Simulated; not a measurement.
# SbC2: what a guessed cell relaxes into, part 3 of 3

Where does this trial cell of SbC2 go when cell and atoms are let free?

DFT PBE, scalar-relativistic, plane waves, PAW.

## 4. Final relaxation

The end of the coarse run is made exact in the group found at a tolerance of 0.06 Å and reduced to its primitive cell.

Input file input.yaml:

```yaml
crystal:
  lattice:
    - [4.0247804415, 0.0, 0.0]
    - [0.0, 4.0247804415, 0.0]
    - [0.0, 0.0, 7.055578374]
  atoms:
    - { symbol: Sb, position: [0.5, 0.5, 0.75] }
    - { symbol: Sb, position: [0.5, 0.5, 0.25] }
    - { symbol: C, position: [0.5, 0.0, 0.5940954] }
    - { symbol: C, position: [0.0, 0.5, 0.9059046] }
    - { symbol: C, position: [0.0, 0.5, 0.0940954] }
    - { symbol: C, position: [0.5, 0.0, 0.4059046] }
basis:
  ecutwfc: 420
kpoints:
  mp_grid: { grid: [10, 10, 6] }
hamiltonian:
  xc: pbe
scf:
  occupations: { method: gaussian, width: 0.1 }
output:
  forces: true
  stress: true
  eigenvalues: true
  write_density: true
  write_potential: true
  elf: true
  volumetric_format: npy
relax:
  adjacent_minimum: "off"
  f_tol: 0.01
  max_steps: 80
  cell: { stress_tol: 0.05 }
```

The run is started by

```bash
$ dft run input.yaml --threads 1 --pin off --max-ram 2560MiB --backend cpu --events-out ev --progress --plain --runs-dir out
```

What it wrote:

```text
Warning: RAYON_NUM_THREADS=1 ignored (pool sized by the plan → 1); use --threads N
Engine: dft, x86_64-unknown-linux-gnu
Pseudopotentials: kind: paw
Pseudopotential: Sb, paw, valence charge 15, recommended cutoff 420 eV (normal), Sb.paw
Pseudopotential: C, paw, valence charge 4, recommended cutoff 420 eV (normal), C.paw
Functional definition: PBE
  parameter kappa = 0.804
  parameter beta = 0.06672455060314922
  exchange = pbe_x(kappa = kappa, mu = beta*pi^2/3)
  correlation = pbe_c(beta = beta)
Crystal: 6 atoms, lattice volume = 114.292 Å³
Basis set: ecut = 420 eV, 2239 PW (Γ), exchange–correlation on 54×54×96 points (8 copies of the dense FFT grid, shifted against one another)
Bands: 29, of which v1, the nominal top of the filled ones, is band 23 counted from 1 (22 counted from 0)
Symmetry: 16 space group operations
Space group: P42/mmc (ITA 131), of the structure as read, at distance tolerance 4.9e-5 Å
k-points: 84 of 600
Non-local potential: Sb, projectors of the file, l = 0: 2, l = 1: 2, l = 2: 2, l = 3: 2
Non-local potential: C, projectors of the file, l = 0: 2, l = 1: 2, l = 2: 1
PAW form: soft (Blöchl's): semilocal exchange-correlation on the pseudo side does not see the compensation charge
PAW one-centre angular grid: Sb, 590 points (default); XC on 64 Gauss nodes
PAW one-centre angular grid: C, 110 points (default); XC on 64 Gauss nodes
Initial density: superposition of atomic densities (neutral atoms: chi_scale 0, normalization atom), corrected by the library's trained network
Initial wavefunctions: pseudopotential atomic-orbital guess
Functional: x = pbe(κ = 0.804, μ = 0.2195149727645171), c = pbe(β = 0.06672455060314922)
SCF iter   1: F=—  HF=-13964.562192 eV  |F-HF|=—  |Δ(HF+E_count)|=         —  Δρ=6.87e-3  dr2=8.19e-2  ethr=1.77e-3  ⟨swp⟩=6.2  Hψ=11273  notcnv=0
preconditioner: auto → LDOS  [metal: Δε(μ)=0.026 eV  Ē_g=9.212 eV  σ=0.100 eV  W_gap=0.14  n_scr=20 (ndim 8)  ℏωp=17.7 eV  f_vac=0.102  D(μ)=1.08/eV (n_scr^D=2)  β→1.0]
SCF iter   2: F=—  HF=-13964.542714 eV  |F-HF|=—  |Δ(HF+E_count)|=   1.95e-2  Δρ=1.66e-3  dr2=3.02e-3  ethr=1.78e-4  ⟨swp⟩=2.0  Hψ=4520  notcnv=0  defer=84
SCF iter   3: F=—  HF=-13964.542459 eV  |F-HF|=—  |Δ(HF+E_count)|=   2.55e-4  Δρ=4.62e-4  dr2=3.09e-4  ethr=6.56e-6  ⟨swp⟩=2.0  Hψ=3430  notcnv=0  defer=84
SCF iter   4: F=—  HF=-13964.542426 eV  |F-HF|=—  |Δ(HF+E_count)|=   3.24e-5  Δρ=9.67e-5  dr2=1.26e-5  ethr=6.73e-7  ⟨swp⟩=2.0  Hψ=3414  notcnv=0  defer=84
SCF iter   5: F=—  HF=-13964.542392 eV  |F-HF|=—  |Δ(HF+E_count)|=   3.48e-5  Δρ=2.07e-5  dr2=4.36e-7  ethr=2.75e-8  ⟨swp⟩=2.0  Hψ=3347  notcnv=0  defer=84
SCF iter   6: F=-13964.542392 eV  HF=-13964.542392 eV  |F-HF|=8.10e-9  |Δ(HF+E_count)|=   2.67e-7  Δρ=4.27e-6  dr2=1.41e-8  ethr=2.17e-10  ⟨swp⟩=14.3  Hψ=19130  notcnv=0
SCF 1 converged in 6 iterations: F = -13964.542392 eV  dr2 = 1.41e-8
relax step   1: F+E_penalty+E_count = -13964.54239188 eV  Δ(F+E_penalty+E_count) = +0.000e0 eV  max|allowed force component| = 4.336e-1 eV/Å  Δτ_max = 0.0000 Å  P = -1.817 GPa  Ω = 114.292 Å³  (6 SCF iters, dr2 threshold 1.00e-7 eV, accepted)
Crystal: 6 atoms, lattice volume = 110.341 Å³
Basis set: ecut = 420 eV, 2151 PW (Γ), exchange–correlation on 54×54×96 points (8 copies of the dense FFT grid, shifted against one another)
Initial density: handed on by an earlier stage of this run
Initial wavefunctions: those handed on with the density
iter 1 solved again at ethr=4.00e-5 eV; its pass at ethr=3.10e-3 eV (dr2=1.84e-2 eV) is discarded
SCF iter   1: F=—  HF=-13964.653916 eV  |F-HF|=—  |Δ(HF+E_count)|=         —  Δρ=5.29e-3  dr2=1.92e-2  ethr=4.00e-5  ⟨swp⟩=2.0  Hψ=14616  notcnv=0
preconditioner: auto → LDOS  [metal: Δε(μ)=0.047 eV  Ē_g=9.408 eV  σ=0.100 eV  W_gap=0.25  n_scr=20 (ndim 8)  ℏωp=18.0 eV  f_vac=0.115  D(μ)=0.66/eV (n_scr^D=2)  β→1.0]
SCF iter   2: F=—  HF=-13964.654654 eV  |F-HF|=—  |Δ(HF+E_count)|=   7.38e-4  Δρ=1.37e-3  dr2=2.57e-3  ethr=4.00e-5  ⟨swp⟩=2.0  Hψ=3533  notcnv=0
SCF iter   3: F=—  HF=-13964.654178 eV  |F-HF|=—  |Δ(HF+E_count)|=   4.77e-4  Δρ=6.01e-4  dr2=6.09e-4  ethr=5.59e-6  ⟨swp⟩=2.0  Hψ=3533  notcnv=0
SCF iter   4: F=—  HF=-13964.654015 eV  |F-HF|=—  |Δ(HF+E_count)|=   1.63e-4  Δρ=1.30e-4  dr2=2.23e-5  ethr=1.32e-6  ⟨swp⟩=2.0  Hψ=3234  notcnv=0
SCF iter   5: F=—  HF=-13964.653999 eV  |F-HF|=—  |Δ(HF+E_count)|=   1.60e-5  Δρ=2.98e-5  dr2=1.17e-6  ethr=4.85e-8  ⟨swp⟩=2.0  Hψ=3386  notcnv=0
SCF iter   6: F=-13964.653999 eV  HF=-13964.653999 eV  |F-HF|=1.01e-8  |Δ(HF+E_count)|=   3.56e-8  Δρ=4.84e-6  dr2=2.29e-8  ethr=1.30e-9  ⟨swp⟩=11.9  Hψ=18348  notcnv=0
SCF 2 converged in 6 iterations: F = -13964.653999 eV  dr2 = 2.29e-8
relax step   2: F+E_penalty+E_count = -13964.65399856 eV  Δ(F+E_penalty+E_count) = -1.116e-1 eV  max|allowed force component| = 6.636e-1 eV/Å  Δτ_max = 0.0340 Å  P = -0.302 GPa  Ω = 110.341 Å³  energy of the carried Pulay correction = +4.838e-3 eV  (6 SCF iters, dr2 threshold 6.00e-7 eV, accepted)
Crystal: 6 atoms, lattice volume = 107.476 Å³
Basis set: ecut = 420 eV, 2079 PW (Γ), exchange–correlation on 54×54×96 points (8 copies of the dense FFT grid, shifted against one another)
iter 1 solved again at ethr=1.70e-5 eV; its pass at ethr=3.10e-3 eV (dr2=7.82e-3 eV) is discarded
SCF iter   1: F=—  HF=-13964.672120 eV  |F-HF|=—  |Δ(HF+E_count)|=         —  Δρ=2.61e-3  dr2=8.12e-3  ethr=1.70e-5  ⟨swp⟩=1.1  Hψ=13223  notcnv=0
preconditioner: auto → LDOS  [metal: Δε(μ)=0.030 eV  Ē_g=9.526 eV  σ=0.100 eV  W_gap=0.16  n_scr=20 (ndim 8)  ℏωp=18.3 eV  f_vac=0.111  D(μ)=0.60/eV (n_scr^D=2)  β→1.0]
SCF iter   2: F=—  HF=-13964.671191 eV  |F-HF|=—  |Δ(HF+E_count)|=   9.29e-4  Δρ=1.51e-3  dr2=3.44e-3  ethr=1.70e-5  ⟨swp⟩=2.0  Hψ=3534  notcnv=0
SCF iter   3: F=—  HF=-13964.670184 eV  |F-HF|=—  |Δ(HF+E_count)|=   1.01e-3  Δρ=2.33e-4  dr2=9.02e-5  ethr=7.47e-6  ⟨swp⟩=2.0  Hψ=3487  notcnv=0
SCF iter   4: F=—  HF=-13964.670156 eV  |F-HF|=—  |Δ(HF+E_count)|=   2.79e-5  Δρ=3.24e-5  dr2=6.64e-7  ethr=1.96e-7  ⟨swp⟩=2.0  Hψ=3402  notcnv=0
SCF iter   5: F=-13964.670156 eV  HF=-13964.670156 eV  |F-HF|=1.37e-8  |Δ(HF+E_count)|=   4.19e-7  Δρ=5.33e-6  dr2=2.38e-8  ethr=1.30e-9  ⟨swp⟩=11.7  Hψ=18025  notcnv=0
SCF 3 converged in 5 iterations: F = -13964.670156 eV  dr2 = 2.38e-8
relax step   3: F+E_penalty+E_count = -13964.67015613 eV  Δ(F+E_penalty+E_count) = -1.616e-2 eV  max|allowed force component| = 3.633e-1 eV/Å  Δτ_max = 0.0093 Å  P = +1.000 GPa  Ω = 107.476 Å³  energy of the carried Pulay correction = +8.454e-3 eV  (5 SCF iters, dr2 threshold 6.00e-7 eV, accepted)
[... 10 lines left out ...]
relax step   4: F+E_penalty+E_count = -13964.67347910 eV  Δ(F+E_penalty+E_count) = -3.323e-3 eV  max|allowed force component| = 2.834e-3 eV/Å  Δτ_max = 0.0041 Å  P = -0.047 GPa  Ω = 108.276 Å³  energy of the carried Pulay correction = +7.434e-3 eV  (5 SCF iters, dr2 threshold 6.00e-7 eV, accepted)
[... 8 lines left out ...]
relax step   5: F+E_penalty+E_count = -13964.67359479 eV  Δ(F+E_penalty+E_count) = -1.157e-4 eV  max|allowed force component| = 9.138e-4 eV/Å  Δτ_max = 0.0004 Å  P = +0.002 GPa  Ω = 108.196 Å³  energy of the carried Pulay correction = +7.537e-3 eV  (4 SCF iters, dr2 threshold 1.35e-8 eV, accepted)
[... 11 lines left out ...]
relax step   6: F+E_penalty+E_count = -13964.66904949 eV  Δ(F+E_penalty+E_count) = +4.545e-3 eV  max|allowed force component| = 1.675e-3 eV/Å  Δτ_max = 0.0000 Å  P = -0.052 GPa  Ω = 108.196 Å³  stress off target by 1.04e-1 GPa  SCF on the basis re-selected at this cell (its energy is not comparable with the rows above)  (6 SCF iters)
[... 9 lines left out ...]
relax step   7: F+E_penalty+E_count = -13964.66921034 eV  Δ(F+E_penalty+E_count) = -1.608e-4 eV  max|allowed force component| = 3.806e-4 eV/Å  Δτ_max = 0.0008 Å  P = +0.000 GPa  Ω = 108.088 Å³  energy of the carried Pulay correction = +1.231e-4 eV  (4 SCF iters, dr2 threshold 2.73e-8 eV, accepted)
iter 1 solved again at ethr=1.90e-7 eV; its pass at ethr=3.10e-3 eV (dr2=8.75e-5 eV) is discarded
SCF iter   1: F=—  HF=-13964.669105 eV  |F-HF|=—  |Δ(HF+E_count)|=         —  Δρ=3.99e-6  dr2=5.85e-9  ethr=1.90e-7  ⟨swp⟩=3.2  Hψ=17353  notcnv=0
eigensolver tolerance schedule: the retry pair's looser diagonalisation over-reported the residual by 14949.22 of it (diagonalisation noise at 11.09 of the residual, at the tolerance the schedule requests for it); recorded, not acted on — ethr = c·dr2/N_el stays at c = 1.0e-1
SCF iter   2: F=—  HF=-13964.669089 eV  |F-HF|=—  |Δ(HF+E_count)|=   1.55e-5  Δρ=1.87e-6  dr2=1.69e-9  ethr=1.27e-11  ⟨swp⟩=4.2  Hψ=6981  notcnv=0
SCF iter   3: F=—  HF=-13964.669089 eV  |F-HF|=—  |Δ(HF+E_count)|=   1.32e-9  Δρ=4.59e-7  dr2=1.29e-10  ethr=3.67e-12  ⟨swp⟩=2.0  Hψ=4360  notcnv=0
SCF iter   4: F=-13964.669089 eV  HF=-13964.669089 eV  |F-HF|=4.73e-11  |Δ(HF+E_count)|=  3.71e-10  Δρ=1.69e-7  dr2=4.91e-11  ethr=1.00e-12  ⟨swp⟩=8.8  Hψ=13915  notcnv=0
SCF 8 converged in 4 iterations: F = -13964.669089 eV  dr2 = 4.91e-11
relax step   8: F+E_penalty+E_count = -13964.66908907 eV  Δ(F+E_penalty+E_count) = +1.213e-4 eV  max|allowed force component| = 4.915e-4 eV/Å  Δτ_max = 0.0000 Å  P = -0.000 GPa  Ω = 108.088 Å³  stress off target by 3.32e-3 GPa  SCF on the basis re-selected at this cell (its energy is not comparable with the rows above)  (4 SCF iters)
basis re-selected at this cell: Δ(F+E_penalty+E_count) = +1.213e-4 eV, ΔP = -0.001 GPa vs the last step (what re-selecting the basis moved, of the pressure what is left beyond the Pulay correction that the steps carried, after the strain that the cell walked since its last selection, with what the two solves' SCF thresholds leave and, on support functions, any second-order correction that the steps lacked; it is no measure of the basis error at this ecutwfc). This SCF's stress stands 3.32e-3 GPa from its target on what of the cell is left free (relax.cell.stress_tol is 5.00e-2 GPa) and its largest allowed force component is 4.92e-4 eV/Å (relax.f_tol is 1.00e-2 eV/Å): within both
SCF converged after 4 iterations
Free energy (F): -13964.669089 eV
Harris-Foulkes:  -13964.669089 eV  (|F-HF|=4.73e-11)
Internal energy: -13964.666279 eV  (E = F + TS)
E sigma→0 (E₀):  -13964.667684 eV
Entropy (-TS):   -0.002810 eV (-0.468 meV/atom)
Fermi energy:    7.608536 eV
--- Per-component energies (eV) ---
  E_band       = -426.945550
  E_kinetic    = 758.988134
  E_local      = -4262.976736  (includes V_loc(G=0)·N_el)
  E_nonlocal   = 838.875108
  E_hartree    = 1841.177376
  E_xc         = -464.170504
  E_vxc        = -423.984351  (∫ρ·V_xc dr)
  E_paw        = -9549.997076  (= ΣΔE_a)
  E_vpaw       = -1020.202203  (= ΣTr[D̂ρ^β])
  E_aug_tail   = 0.000024  (compensation charges beyond the density's cutoff)
  E_ewald      = -3126.562605
  E_smearing   = -0.002810  (= −TS)
  E_closure    = 0.000000  (closes the sum)
  Σ components = -13964.669089   (vs F -13964.669089, Δ=0.00e0)
--- Forces (eV/Å), atoms counted from 1 ---
  atom   1  Sb    -0.00000000     0.00000000     0.00000000
  atom   2  Sb     0.00000000     0.00000000    -0.00000000
  atom   3  C      0.00000000     0.00000000     0.00049151
  atom   4  C      0.00000000     0.00000000    -0.00049151
  atom   5  C     -0.00000000     0.00000000     0.00049151
  atom   6  C     -0.00000000     0.00000000    -0.00049151
  max |Σ_I F_I| component: 1.11e-16 eV/Å
--- Stress (GPa, compression-positive) ---
       -0.002087       0.000000      -0.000000
        0.000000      -0.002087       0.000000
       -0.000000       0.000000       0.003322
  P = ⅓ Tr σ = -0.0003 GPa (-0.003 kbar)
--- Band table (eV; the first three rows and the last of 84) ---
  k-point 0: bands = ["-22.1279", "-22.1225", "-22.1135", "-22.1065", "-22.1065", "-22.0862", "-22.0840", "-22.0787", "-22.0787", "-22.0307", "-8.4448", "-7.2517", "-4.2721", "-1.6732", "1.0563", "1.4772", "1.4772", "4.2902", "4.2902", "4.2943", "5.0512", "5.1070", "5.1070", "6.5834", "7.1256", "10.4906", "10.6465", "10.6465", "11.9752"]
  k-point 1: bands = ["-22.1276", "-22.1229", "-22.1080", "-22.1047", "-22.1047", "-22.0860", "-22.0841", "-22.0805", "-22.0805", "-22.0363", "-8.3876", "-7.3729", "-4.0904", "-1.9002", "1.3045", "1.5172", "1.5172", "3.9591", "3.9591", "4.0086", "5.1517", "5.4981", "5.4981", "6.5004", "7.4016", "10.0453", "10.1975", "10.1975", "12.5094"]
  k-point 2: bands = ["-22.1266", "-22.1239", "-22.0998", "-22.0998", "-22.0928", "-22.0856", "-22.0854", "-22.0854", "-22.0845", "-22.0515", "-8.2210", "-7.6536", "-3.6319", "-2.4232", "1.6079", "1.6079", "1.8911", "3.3641", "3.5459", "3.5459", "5.4434", "6.0566", "6.0566", "6.2444", "7.9924", "9.3142", "9.5624", "9.5624", "12.9650"]
  k-point 83: bands = ["-22.1000", "-22.1000", "-22.0994", "-22.0994", "-22.0929", "-22.0929", "-22.0913", "-22.0913", "-22.0639", "-22.0639", "-7.1901", "-7.1901", "-3.2383", "-3.2383", "-0.7634", "-0.7634", "2.2689", "2.2689", "3.5204", "3.5204", "3.6023", "3.6023", "9.2291", "9.2291", "9.4349", "9.4349", "10.2466", "10.2466", "13.3341"]
--- Relaxed structure (6 steps of the walk, 6 accepted, 2 SCFs on fresh bases) ---
  F+E_penalty+E_count = -13964.66908907 eV   max|allowed force component| = 4.915e-4 eV/Å   (the final SCF, on the basis selected at the relaxed cell)
  cell:  # Å, volume = 108.0884 Å³
    - [4.035800918785076, 6.389060512144759e-34, 0.0]
    - [9.583590768217138e-34, 4.035800918785076, 0.0]
    - [0.0, 0.0, 6.636201617206792]
  atoms:
    - { symbol: Sb, position: [0.5, 0.5, 0.7500000000000001] }
    - { symbol: Sb, position: [0.5, 0.5, 0.25000000000000006] }
    - { symbol: C, position: [0.5, 1.230563903659481e-35, 0.6009817836696815] }
    - { symbol: C, position: [-6.648160431416037e-35, 0.5, 0.8990182163303189] }
    - { symbol: C, position: [-6.872465750564093e-35, 0.5, 0.10098178366968139] }
    - { symbol: C, position: [0.5, 1.1371033540144583e-35, 0.3990182163303187] }
```

Wall time 34 s (1 thread of AMD EPYC 9R45 (Zen 5), shared host); peak memory 0.58 GiB.

Relaxation path:

```csv
step,E - E(step 1) (eV/cell),largest force component (eV/Å),pressure (GPa),volume (Å³)
1,0.0000,0.4336,-1.82,114.29
2,-0.1116,0.6636,-0.30,110.34
3,-0.1278,0.3633,1.00,107.48
4,-0.1311,0.0028,-0.05,108.28
5,-0.1312,0.0009,0.00,108.20
6,-0.1267,0.0017,-0.05,108.20
7,-0.1268,0.0004,0.00,108.09
8,-0.1267,0.0005,0.00,108.09
```

Step 1 is the start. Steps 6, 8 each repeat the geometry before them on a plane-wave basis chosen anew, so the energy can jump there without any move.

|  | before | after | change |
| --- | --- | --- | --- |
| a (Å) | 4.025 | 4.036 | +0.3 % |
| b (Å) | 4.025 | 4.036 | +0.3 % |
| c (Å) | 7.056 | 6.636 | -5.9 % |
| volume (Å³/atom) | 19.05 | 18.01 | -5.4 % |
| shortest distance (Å) | 1.328 | 1.340 | +0.9 % |
| space group (0.01 Å) | P4_2/mmc | P4_2/mmc | same |

The run keeps the 16 symmetry operations of the start, so it could not have lowered the symmetry.

Density in a lattice plane of the grid's cell (edges 4.04 and 6.64 Å, at 0.500 of the third edge), which holds Sb and C.

Ten even steps from '0' (0.01 e/Å³) to '9' (19.61 e/Å³):
```
10000000000000
00000000000000
00000001000000
00000135310000
00000169610000
00000135310000
00000001000000
00000000000000
00000000000000
00000000000000
00000000000000
00000000000000
00000001000000
00000135310000
00000169610000
00000135310000
00000001000000
00000000000000
10000000000000
10000000000000
```
Columns run along the first of these edges and rows up along the second, over one cell in 14 and 20 even steps from the bottom left corner. Atoms in the plane (fractional): Sb at (0.50, 0.75), Sb at (0.50, 0.25), C at (1.00, 0.90), C at (1.00, 0.10).

ELF in the same plane.

Ten even steps from ' ' (0.00) to '@' (0.89):
```
******==----==++==----==****
  --####++==========++####--
++##@@%%++--::::::--++%%@@##
@@@@@@**--::      ::--**@@@@
%%%%**==--..      ..--==**%%
====------::      ::------==
....::--==--::::::--==--::..
    ..--==============--..  
      ::--==++++++==--::    
      ..::----------::..    
      ::--==++++++==--::    
    ..--==============--..  
....::--==--::::::--==--::..
====------::      ::------==
%%%%**==--..      ..--==**%%
@@@@@@**--::      ::--**@@@@
++##@@%%++--::::::--++%%@@##
  --####++==========++####--
******==----==++==----==****
@@@@##--....------....--##@@
```
Columns run along the first of these edges and rows up along the second, over one cell in 14 and 20 even steps from the bottom left corner. Atoms in the plane (fractional): Sb at (0.50, 0.75), Sb at (0.50, 0.25), C at (1.00, 0.90), C at (1.00, 0.10).

Both are smooth fields of the valence electrons: close to the nuclei they are not physical.

The highest ELF values outside the cores: 0.90 between the atoms, 0.7 Å from C; 0.88 on the C–Sb line, 0.8 Å from C; 0.88 in the shell around C, 0.6 Å from C.

## 5. Variant: xc_grid 3

Input file input.yaml:

```yaml
crystal:
  lattice:
    - [4.0358009188, 0.0, 0.0]
    - [0.0, 4.0358009188, 0.0]
    - [0.0, 0.0, 6.6362016172]
  atoms:
    - { symbol: Sb, position: [0.5, 0.5, 0.75] }
    - { symbol: Sb, position: [0.5, 0.5, 0.25] }
    - { symbol: C, position: [0.5, 0.0, 0.6009817837] }
    - { symbol: C, position: [0.0, 0.5, 0.8990182163] }
    - { symbol: C, position: [0.0, 0.5, 0.1009817837] }
    - { symbol: C, position: [0.5, 0.0, 0.3990182163] }
basis:
  ecutwfc: 420
  xc_grid: 3
kpoints:
  mp_grid: { grid: [10, 10, 6] }
hamiltonian:
  xc: pbe
scf:
  occupations: { method: gaussian, width: 0.1 }
output:
  forces: true
  eigenvalues: true
  stress: true
```

The run is started by

```bash
$ dft run input.yaml --threads 1 --pin off --max-ram 2560MiB --backend cpu --events-out ev --progress --plain --runs-dir out
```

What it wrote, shortened:

```text
Warning: RAYON_NUM_THREADS=1 ignored (pool sized by the plan → 1); use --threads N
[...]
[... 4 set-up lines as earlier in the session ...]
[...]
Crystal: 6 atoms, lattice volume = 108.088 Å³
[...]
  atom   3  C      0.00000000     0.00000000     0.00054086
  atom   4  C      0.00000000     0.00000000    -0.00054086
  atom   5  C      0.00000000     0.00000000     0.00054086
  atom   6  C      0.00000000     0.00000000    -0.00054086
[...]
--- Stress (GPa, compression-positive) ---
       -0.002085       0.000000       0.000000
        0.000000      -0.002085       0.000000
        0.000000       0.000000       0.003412
  P = ⅓ Tr σ = -0.0003 GPa (-0.003 kbar)
--- Band table (eV; the first three rows and the last of 84) ---
[...]
```

Wall time 4 s (1 thread of AMD EPYC 9R45 (Zen 5), shared host); peak memory 0.56 GiB.

| run | ending | energy change | pressure (GPa) | gap (eV) | force (eV/Å) | cycles | time |
| --- | --- | --- | --- | --- | --- | --- | --- |
| step 4 | converged | 0 | 0.0 | 0.00 | 0.00 | - | 34 s |
| variant | converged | 0.0 meV/atom | 0.0 | 0.00 | 0.00 | 8 | 4 s |

Changing the numerical grids leaves the energy as it was (0.0 meV/atom).

## 6. Summary of results

The summary covers parts 1 to 3. Changes of volume or cell count from the first structure of part 1.

| quantity | value |
| --- | --- |
| symmetry at the end (tolerance 0.05 Å) | space group P4_2/mmc (No. 131) |
| conventional cell | a = 4.036 Å, b = 4.036 Å, c = 6.636 Å, α = 90.00°, β = 90.00°, γ = 90.00° |
| volume | 18.01 Å³/atom |
| energy over the elements | +1.35 eV/atom |
| gap on the mesh | none (metal) |

In words: The space group P4_2/mmc (No. 131) is kept, and the volume per atom grows by 48.9 % from the first guess. The formation energy is positive, so the separate elements lie lower. No finished test with a distortion of lower symmetry is shown, so the end may be a saddle point. Spin-orbit coupling is left out for Sb.
